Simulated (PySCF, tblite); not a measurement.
# C₆H₁₁AsOSi: geometry, infrared bands and NMR shifts

Aim: predict the infrared bands and NMR shifts of C₆H₁₁AsOSi (`C=C[C@@H](C=O)[Si@@H]([AsH2])C=C`).

Programs: tblite 0.8.0 and PySCF 2.14.0, with density-fitted response routines of our own. Each step states its level of theory. These are calculated values for one molecule in the gas phase, unless marked as measured. Atoms are numbered from 0 throughout.

## (1) The molecule as given

20 atoms, charge 0, multiplicity 1; geometry from: force field or distance geometry start.

Bonds of the start (Å): C0–C1 1.32, C1–C2 1.47, C2–C3 1.51, C3–O4 1.22, C2–Si5 1.84, Si5–As6 2.32, Si5–C7 1.84, C7–C8 1.31, C0–H9 1.11, C0–H10 1.07, C1–H11 1.11, C2–H12 1.10, C3–H13 1.08, Si5–H14 1.48, As6–H15 1.56, As6–H16 1.58, C7–H17 1.11, C8–H18 1.10, C8–H19 1.10.

## (2) Geometry optimisation with GFN2-xTB

Job settings and geometry (Å):

```
{"job": {"kind": "relax", "xc": "GFN2-xTB", "basis": "xTB"}, "charge": 0, "multiplicity": 1}
C     -2.884500     0.191400     0.797500
C     -1.633500    -0.209200     0.861400
C     -0.854500    -0.773400    -0.256000
C     -1.618200    -0.500800    -1.532900
O     -1.093600     0.163400    -2.413600
Si     0.802300     0.001200    -0.485400
As     0.905700     2.183100     0.308400
C      2.186800    -1.044700     0.140400
C      3.086300    -0.646300     1.003700
H     -3.337100     0.586100     1.731000
H     -3.478700     0.154200    -0.096400
H     -1.098300    -0.143600     1.836300
H     -0.776200    -1.863600    -0.135600
H     -2.615600    -0.890200    -1.695000
H      1.018400     0.108900    -1.945500
H      2.309900     2.739000    -0.094300
H     -0.134700     3.010600    -0.545400
H      2.226100    -2.077000    -0.257100
H      3.104800     0.361600     1.447800
H      3.879600    -1.340100     1.327600
```

The run is started by

```
> OMP_NUM_THREADS=1 python probes_run.py task.json out
```

One launch serves the whole session: the jobs run in the order shown.

Log:

```text
step      E/eV     max force
  0    -720.51276    2.869
  1    -720.77808    2.523
  2    -720.95205    1.304
  3    -721.10753    1.080
  4    -721.27896    0.808
  5    -721.33061    0.538
  6    -721.36378    0.402
  7    -721.38677    0.394
  8    -721.40890    0.433
  9    -721.43082    0.330
 10    -721.44176    0.233
 11    -721.44748    0.187
 12    -721.45519    0.199
 13    -721.46342    0.298
 14    -721.47232    0.305
 15    -721.48033    0.192
 16    -721.48648    0.157
 17    -721.49064    0.114
 18    -721.49393    0.145
 19    -721.49737    0.122
 20    -721.50133    0.188
 21    -721.50603    0.226
 22    -721.51200    0.221
 23    -721.51957    0.244
 24    -721.52798    0.239
 25    -721.53588    0.224
 26    -721.54260    0.168
 27    -721.54853    0.200
 28    -721.55449    0.172
 29    -721.55984    0.420
 30    -721.56171    0.673
 31    -721.57001    0.221
 32    -721.57579    0.248
 33    -721.58340    0.380
 34    -721.59023    0.291
 35    -721.59691    0.420
 36    -721.60365    0.346
 37    -721.60803    0.262
 38    -721.61287    0.148
 39    -721.61735    0.127
 40    -721.62056    0.129
 41    -721.62371    0.145
 42    -721.62747    0.149
 43    -721.63152    0.362
 44    -721.63551    0.252
 45    -721.64100    0.235
 46    -721.64787    0.303
 47    -721.65140    0.161
 48    -721.65576    0.189
 49    -721.65877    0.336
 50    -721.66234    0.286
 51    -721.66899    0.181
 52    -721.67527    0.189
 53    -721.68166    0.186
 54    -721.68593    0.165
 55    -721.68917    0.219
 56    -721.69316    0.153
 57    -721.69878    0.169
 58    -721.70362    0.143
 59    -721.70762    0.162
 60    -721.71077    0.120
 61    -721.71355    0.142
 62    -721.71649    0.154
 63    -721.71849    0.158
 64    -721.72069    0.094
 65    -721.72193    0.123
 66    -721.72422    0.109
 67    -721.72645    0.128
 68    -721.73025    0.141
 69    -721.73351    0.122
 70    -721.73635    0.114
 71    -721.73858    0.111
 72    -721.74091    0.106
 73    -721.74326    0.128
 74    -721.74533    0.132
 75    -721.74718    0.183
 76    -721.74899    0.144
 77    -721.75087    0.195
 78    -721.75249    0.116
 79    -721.75387    0.107
 80    -721.75516    0.099
 81    -721.75683    0.113
 82    -721.75870    0.135
 83    -721.76097    0.169
 84    -721.76350    0.185
 85    -721.76623    0.149
 86    -721.76900    0.113
 87    -721.77169    0.153
 88    -721.77372    0.252
 89    -721.77679    0.236
 90    -721.78014    0.186
 91    -721.78429    0.146
 92    -721.78687    0.144
 93    -721.78941    0.127
 94    -721.79170    0.142
 95    -721.79427    0.123
 96    -721.79683    0.113
 97    -721.79870    0.103
 98    -721.79972    0.104
 99    -721.80047    0.064
100    -721.80130    0.062
101    -721.80263    0.070
102    -721.80389    0.084
103    -721.80515    0.079
104    -721.80639    0.078
105    -721.80778    0.077
106    -721.80908    0.086
107    -721.81018    0.088
108    -721.81100    0.054
109    -721.81167    0.061
110    -721.81242    0.078
111    -721.81330    0.081
112    -721.81435    0.083
113    -721.81554    0.114
114    -721.81699    0.129
115    -721.81888    0.135
116    -721.82145    0.156
117    -721.82428    0.114
118    -721.82685    0.173
119    -721.82944    0.153
120    -721.83278    0.177
121    -721.83639    0.136
122    -721.83958    0.141
123    -721.84123    0.177
124    -721.84474    0.167
125    -721.84854    0.167
126    -721.85603    0.158
127    -721.86284    0.200
128    -721.86918    0.167
129    -721.87573    0.187
130    -721.87894    0.120
131    -721.88096    0.194
132    -721.88242    0.079
133    -721.88389    0.085
134    -721.88511    0.080
135    -721.88607    0.065
136    -721.88702    0.065
137    -721.88781    0.052
138    -721.88875    0.074
139    -721.88973    0.083
140    -721.89049    0.053
141    -721.89089    0.038
142    -721.89113    0.037
143    -721.89135    0.042
144    -721.89166    0.045
145    -721.89200    0.042
146    -721.89232    0.052
147    -721.89261    0.052
148    -721.89296    0.061
149    -721.89341    0.057
150    -721.89386    0.044
151    -721.89419    0.039
152    -721.89442    0.034
153    -721.89464    0.031
154    -721.89489    0.032
155    -721.89512    0.033
156    -721.89529    0.032
157    -721.89544    0.037
158    -721.89566    0.035
159    -721.89597    0.039
160    -721.89630    0.042
161    -721.89652    0.032
162    -721.89664    0.024
163    -721.89674    0.023
164    -721.89683    0.020
165    -721.89690    0.025
166    -721.89696    0.021
167    -721.89701    0.019
168    -721.89711    0.018
169    -721.89719    0.024
170    -721.89730    0.028
171    -721.89739    0.025
172    -721.89747    0.018
173    -721.89753    0.017
174    -721.89759    0.018
175    -721.89767    0.023
176    -721.89777    0.027
177    -721.89792    0.027
178    -721.89807    0.027
179    -721.89820    0.026
180    -721.89831    0.027
181    -721.89842    0.023
182    -721.89854    0.028
183    -721.89869    0.034
184    -721.89884    0.037
185    -721.89901    0.033
186    -721.89918    0.040
187    -721.89934    0.041
188    -721.89946    0.026
189    -721.89954    0.023
190    -721.89961    0.021
191    -721.89970    0.028
192    -721.89981    0.030
193    -721.89992    0.024
194    -721.90005    0.023
195    -721.90018    0.028
196    -721.90037    0.041
197    -721.90058    0.041
198    -721.90078    0.026
199    -721.90091    0.027
200    -721.90103    0.028
201    -721.90117    0.029
202    -721.90135    0.034
203    -721.90151    0.031
204    -721.90165    0.027
205    -721.90178    0.024
206    -721.90191    0.030
207    -721.90202    0.035
208    -721.90210    0.031
209    -721.90218    0.020
210    -721.90227    0.020
211    -721.90238    0.025
212    -721.90248    0.029
213    -721.90259    0.025
214    -721.90267    0.018
215    -721.90273    0.015
216    -721.90279    0.022
217    -721.90286    0.027
218    -721.90292    0.015
219    -721.90296    0.010
220    -721.90298    0.012
221    -721.90300    0.012
222    -721.90301    0.009
```

Hardware: 1 thread of Arm Neoverse V1, shared host.

Step by step: (not every step is listed)

```csv
step,energy from step 0 (eV),largest force (eV/Å)
0,0.0000,2.8687
1,-0.2653,2.5229
2,-0.4393,1.3037
3,-0.5948,1.0799
4,-0.7662,0.8075
5,-0.8179,0.5381
6,-0.8510,0.4021
7,-0.8740,0.3941
8,-0.8961,0.4333
28,-1.0417,0.1715
48,-1.1430,0.1894
68,-1.2175,0.1407
88,-1.2610,0.2520
108,-1.2982,0.0541
128,-1.3564,0.1665
148,-1.3802,0.0610
168,-1.3844,0.0185
188,-1.3867,0.0260
208,-1.3893,0.0314
217,-1.3901,0.0268
218,-1.3902,0.0153
219,-1.3902,0.0103
220,-1.3902,0.0121
221,-1.3902,0.0116
222,-1.3903,0.0095
```

Distances of close pairs at the start and the end, largest changes first:

```csv
bond,before (Å),after (Å),change (Å)
C2–Si5,1.843,1.973,+0.130
As6–H16,1.580,1.489,-0.091
C2–C3,1.513,1.460,-0.053
As6–H15,1.563,1.513,-0.050
Si5–C7,1.845,1.891,+0.046
C0–H9,1.110,1.077,-0.033
C1–H11,1.114,1.083,-0.031
C3–H13,1.083,1.108,+0.025
```

The end geometry stands in the next job.

## (3) Vibrational analysis with GFN2-xTB

Job settings and geometry (Å):

```
{"job": {"kind": "ir", "xc": "GFN2-xTB", "basis": "xTB"}, "charge": 0, "multiplicity": 1}
C     -1.747262     0.257469     1.436891
C     -1.251224    -0.798130     0.811981
C     -0.972585    -0.918926    -0.645164
C     -1.778676    -0.114632    -1.558417
O     -1.998684     1.072909    -1.449611
Si     0.797234    -0.084530    -0.897825
As     0.396493     2.161334    -0.519009
C      1.901080    -0.892088     0.407467
C      2.233789    -0.265815     1.523541
H     -1.927359     0.239669     2.498265
H     -2.044066     1.151033     0.910363
H     -0.985972    -1.684054     1.376459
H     -0.954091    -1.963381    -0.948105
H     -2.146478    -0.654013    -2.453782
H      1.258573    -0.585087    -2.216638
H      1.876763     2.472004    -0.556564
H      0.322112     2.480206    -1.971457
H      2.273259    -1.894274     0.238712
H      1.881550     0.738243     1.726374
H      2.860398    -0.707258     2.283483
```

Log:

```text
mode    cm-1     km/mol
  1      42.7      0.86
  2      54.3      0.17
  3      96.8      0.98
  4     110.7      0.60
  5     125.3      3.46
  6     144.6      2.44
  7     166.0      8.63
  8     186.6     14.76
  9     226.4     26.49
 10     241.4      0.73
 11     253.5      0.24
 12     336.5      4.79
 13     378.5     14.14
 14     423.5      3.75
 15     480.3      9.76
 16     533.9     85.06
 17     591.0    130.81
 18     634.1     79.76
 19     641.6     39.85
 20     668.9     20.19
 21     677.0     78.56
 22     732.0    129.33
 23     741.8     30.62
 24     867.7     26.32
 25     879.0     16.03
 26     918.0     11.01
 27     948.0     18.56
 28     996.2     10.20
 29    1001.9     17.45
 30    1010.9      2.18
 31    1014.0     19.67
 32    1028.4    155.37
 33    1065.7     85.87
 34    1135.3     40.37
 35    1256.3      3.41
 36    1303.9      4.81
 37    1335.5     46.57
 38    1381.2     21.41
 39    1399.2      0.14
 40    1407.0      6.58
 41    1663.3      8.36
 42    1680.4     98.70
 43    1700.5    219.68
 44    1856.9    688.09
 45    2000.7    413.48
 46    2079.2    432.30
 47    2746.2    162.08
 48    2997.4     25.30
 49    3027.2     23.36
 50    3035.8     20.32
 51    3037.7     57.15
 52    3082.6     42.62
 53    3084.5     19.53
 54    3122.7     35.77
```

Hardware: 1 thread of Arm Neoverse V1, shared host.

Which atoms move in the most intense modes:

```csv
cm⁻¹,km/mol,atoms
591,130.8,H14 74 %
732,129.3,"Si5 34 %, C7 21 %, H14 12 %"
1028,155.4,"H15 47 %, H16 47 %"
1700,219.7,"C3 42 %, O4 24 %, C1 17 %, C0 12 %"
1857,688.1,H15 98 %
2001,413.5,H16 97 %
2079,432.3,H14 96 %
2746,162.1,H13 94 %
```

## (4) Shielding tensors: PBE0/pcSseg-1

Settings changed since step 3:

```diff
@@ -1,2 +1,2 @@
-{"job": {"kind": "ir", "xc": "GFN2-xTB", "basis": "xTB"}, "charge": 0, "multiplicity": 1}
+{"job": {"kind": "nmr", "xc": "PBE0", "basis": "pcSseg-1"}, "charge": 0, "multiplicity": 1}
 C     -1.747262     0.257469     1.436891
```

With the program's defaults for keys left out, this is: GIAO PBE0/pcSseg-1 NMR shielding, non-relativistic, gas phase.

Log:

```text
coarse grid: 77200 points
cycle   1  E = -2834.5935637343  dE =  3.309e-01  |g| = 1.054e+00  |ddm| = 4.199e+00
cycle   2  E = -2834.1485776170  dE =  4.450e-01  |g| = 1.748e+00  |ddm| = 2.410e+00
cycle   3  E = -2834.7202868499  dE = -5.717e-01  |g| = 4.114e-01  |ddm| = 2.062e+00
cycle   4  E = -2834.7501334230  dE = -2.985e-02  |g| = 9.405e-02  |ddm| = 3.619e-01
cycle   5  E = -2834.7516211333  dE = -1.488e-03  |g| = 3.862e-02  |ddm| = 1.224e-01
cycle   6  E = -2834.7519703624  dE = -3.492e-04  |g| = 1.308e-02  |ddm| = 4.328e-02
cycle   7  E = -2834.7520148914  dE = -4.453e-05  |g| = 2.567e-03  |ddm| = 1.395e-02
cycle   8  E = -2834.7520163373  dE = -1.446e-06  |g| = 7.562e-04  |ddm| = 3.215e-03
final grid: 162552 points
cycle   9  E = -2834.7520150640  dE =  7.758e-08  |g| = 1.240e-03  |ddm| = 3.383e-03
cycle  10  E = -2834.7520143055  dE =  7.585e-07  |g| = 2.348e-03  |ddm| = 2.703e-03
cycle  11  E = -2834.7520153427  dE = -1.037e-06  |g| = 2.783e-04  |ddm| = 1.831e-03
cycle  12  E = -2834.7520153584  dE = -1.570e-08  |g| = 2.373e-05  |ddm| = 2.867e-04
cycle  13  E = -2834.7520153586  dE = -1.210e-10  |g| = 1.103e-05  |ddm| = 3.055e-05
converged SCF energy = -2834.7520153586

GIAO shielding tensors (ppm)
atom      isotropic    diamagn.    paramagn.     s11        s22        s33       span
  0 C       66.120     255.390    -189.270    -42.024     67.001    173.383    215.407
  1 C       50.671     255.652    -204.981    -67.224     61.275    157.961    225.185
  2 C      132.883     260.386    -127.503     92.845    145.351    160.452     67.607
  3 C      -21.066     249.259    -270.325   -116.235    -45.554     98.590    214.824
  4 O     -327.146     404.513    -731.659   -937.905   -398.440    354.907   1292.812
  5 Si     346.830     881.921    -535.091    260.707    340.498    439.286    178.579
  6 As    2033.716    2878.746    -845.030   1866.048   2013.189   2221.912    355.864
  7 C       45.778     262.840    -217.062    -69.429     33.186    173.578    243.007
  8 C       39.348     255.185    -215.838    -87.004     41.112    163.935    250.939
  9 H       26.280      30.001      -3.721     23.122     25.780     29.938      6.816
 10 H       25.392      32.326      -6.933     21.765     25.721     28.690      6.925
 11 H       25.976      33.130      -7.154     23.679     26.664     27.584      3.904
 12 H       27.995      34.381      -6.386     24.295     27.221     32.468      8.172
 13 H       21.573      28.040      -6.467     18.466     20.210     26.041      7.575
 14 H       26.197      30.170      -3.973     22.532     23.937     32.121      9.589
 15 H       30.371      30.048       0.324     22.055     24.873     44.187     22.132
 16 H       30.234      30.337      -0.104     22.478     24.695     43.528     21.050
 17 H       25.189      31.635      -6.446     23.630     24.755     27.183      3.553
 18 H       25.690      33.372      -7.682     21.714     23.916     31.441      9.727
 19 H       25.191      28.988      -3.797     22.564     24.465     28.543      5.979
```

Run time: 73 s. Hardware: 1 thread of Arm Neoverse V1, shared host; peak memory 1.2 GiB.

The references, computed at this level on geometries of the same kind, shield at (ppm): ¹H TMS 31.72, ¹³C TMS 186.9, ²⁹Si TMS 349.2, ¹⁷O H2O 336.1, ⁷⁵As AsH3 1989. Their shielding less the atom's gives the shift. The references are single molecules in the gas phase, so shifts against H2O, NH3, PH3, H3PO4 or CFCl3 are not on the usual liquid scales and can be off by tens of ppm. Shifts against hydride references such as AlH4− lie on their own scale. Atoms listed in one row are averaged.

```csv
atoms,environment,σ (ppm),δ (ppm)
C3,aldehyde carbonyl carbon,-21.1,208.0
C8,terminal =CH2 carbon,39.3,147.6
C7,alkene CH,45.8,141.1
C1,alkene CH,50.7,136.3
C0,terminal =CH2 carbon,66.1,120.8
C2,"sp3 CH bonded to Si, α to a carbonyl",132.9,54.0
H13,hydrogen on an aldehyde carbonyl carbon,21.57,10.14
H17,hydrogen on an alkene CH,25.19,6.53
H19,hydrogen on a terminal =CH2 carbon,25.19,6.53
H10,hydrogen on a terminal =CH2 carbon,25.39,6.32
H18,hydrogen on a terminal =CH2 carbon,25.69,6.03
H11,hydrogen on an alkene CH,25.98,5.74
H14,"hydrogen on a silicon bonded to 2 C, As",26.20,5.52
H9,hydrogen on a terminal =CH2 carbon,26.28,5.44
H12,"hydrogen on an sp3 CH bonded to Si, α to a carbonyl",27.99,3.72
"H15, H16",hydrogen on an arsenic bonded to Si,30.30,1.41
O4,aldehyde oxygen,-327.1,663.2
Si5,"silicon bonded to 2 C, As, H",346.8,2.3
As6,"arsenic bonded to Si, 2 H",2034,-45
```

Charges from the same density, by scheme (e):

```csv
atoms,Mulliken,IAO,Hirshfeld,ESP fit
C0,-0.14,-0.33,-0.11,-0.44
C1,-0.19,-0.14,-0.05,-0.14
C2,-0.54,-0.41,-0.11,-0.14
C3,0.31,0.26,0.12,0.40
O4,-0.39,-0.42,-0.20,-0.41
Si5,0.76,0.70,0.29,0.21
As6,-0.30,0.01,0.07,-0.13
C7,-0.50,-0.41,-0.14,-0.16
C8,-0.14,-0.27,-0.08,-0.37
```

Mayer bond orders: C0–C1 1.97, C1–C2 1.03, C2–C3 1.01, C3–O4 1.89, C2–Si5 0.74, Si5–As6 1.00, Si5–C7 0.89, C7–C8 1.98.

Orbitals, density, ELF and potential are computed afterwards from the orbital file.

Frontier orbitals at PBE0/pcSseg-1, with the share of their density that lies nearest to each atom:

```csv
orbital,energy (eV),lies on
HOMO,-7.04,C0 25 %; C1 16 %; O4 15 %
LUMO,-1.16,C3 29 %; O4 20 %; C8 9 %
```

ELF in a plane through or near 5 of the atoms.

Ten even steps from ' ' (0.00) to '@' (1.00):
```
                                                        
                                                        
                                                        
                                                        
                                                        
                        ::--::                          
              ....  ..::--====::                        
          ..++**++==++--..++  ::  ..--::                
          ..==####**%%##--**..++::====++++::            
        ..::--**%%::==@@++..##%%##%%::--##==            
      ..++##++==##==++##++--%%++::%%##==++::            
      --@@@@%%==++##**--    **%%++**++::..              
      ..##%%##::::++--    ==++##%%==..                  
          ..    ....    ##@@@@##++--..                  
                      ::@@@@@@%%==::..                  
                        ##@@@@==....                    
                          ....                          
                                                        
                                                        
                                                        
```
The map spans 12.5 Å across and 10.9 Å up, centred on the molecule. Atoms in the plane (x, y in Å): C2 (1.1, -0.4), C3 (2.3, 0.3), Si5 (-0.3, 1.0), C7 (-1.9, 0.1), H11 (0.0, -2.3).

On the surface of density 0.002 e/bohr³ the electrostatic potential runs from -1.45 V near O4 to 1.05 V near H12.

## (5) Outcome

| quantity | value |
| --- | --- |
| strongest single infrared mode (GFN2-xTB) | 1857 cm⁻¹, 688 km/mol |
| zero-point energy (GFN2-xTB) | 89.4 kcal/mol |
| ¹³C shifts against TMS (PBE0/pcSseg-1) | 208.0, 147.6, 141.1, 136.3, 120.8, 54.0 ppm |
| ¹H shifts against TMS (PBE0/pcSseg-1, means over atoms taken as alike) | 10.14, 6.53, 6.53, 6.32, 6.03, 5.74, 5.52, 5.44, 3.72, 1.41 ppm |
| ¹⁷O shifts against H2O (PBE0/pcSseg-1) | 663.2 ppm |
| ²⁹Si shifts against TMS (PBE0/pcSseg-1) | 2.3 ppm |
| ⁷⁵As shifts against AsH3 (PBE0/pcSseg-1) | -45 ppm |
| surface potential, least and greatest | -1.45 V and 1.05 V |

Relaxing lowered the energy by 1.390 eV in 222 steps; the close pair that moved most is C2–Si5, from 1.843 to 1.973 Å. All 54 modes are real, so the xTB geometry is a minimum. The strongest single mode, at 1857 cm⁻¹, moves mainly H15. Unscaled tight-binding wavenumbers are off by several per cent, some by more. Its intensities can rank the bands wrongly. C3 (aldehyde carbonyl carbon) lies farthest downfield among carbon, at 208.0 ppm; low-lying n→π* states of the double bond to the heteroatom give a large paramagnetic term (-270 ppm). H13 (hydrogen on an aldehyde carbonyl carbon) lies farthest downfield among hydrogen, at 10.14 ppm; the formyl region, downfield of aromatic protons. At PBE0/pcSseg-1: Shielding is most anisotropic at O4 (span 1293 ppm, paramagnetic term -732 ppm). By nearest atom (PBE0/pcSseg-1), the HOMO sits on C0 25 %; C1 16 % and the LUMO on C3 29 %; O4 20 %. Spin-orbit coupling is left out, which matters for shieldings and couplings at and beside the heavy atoms.
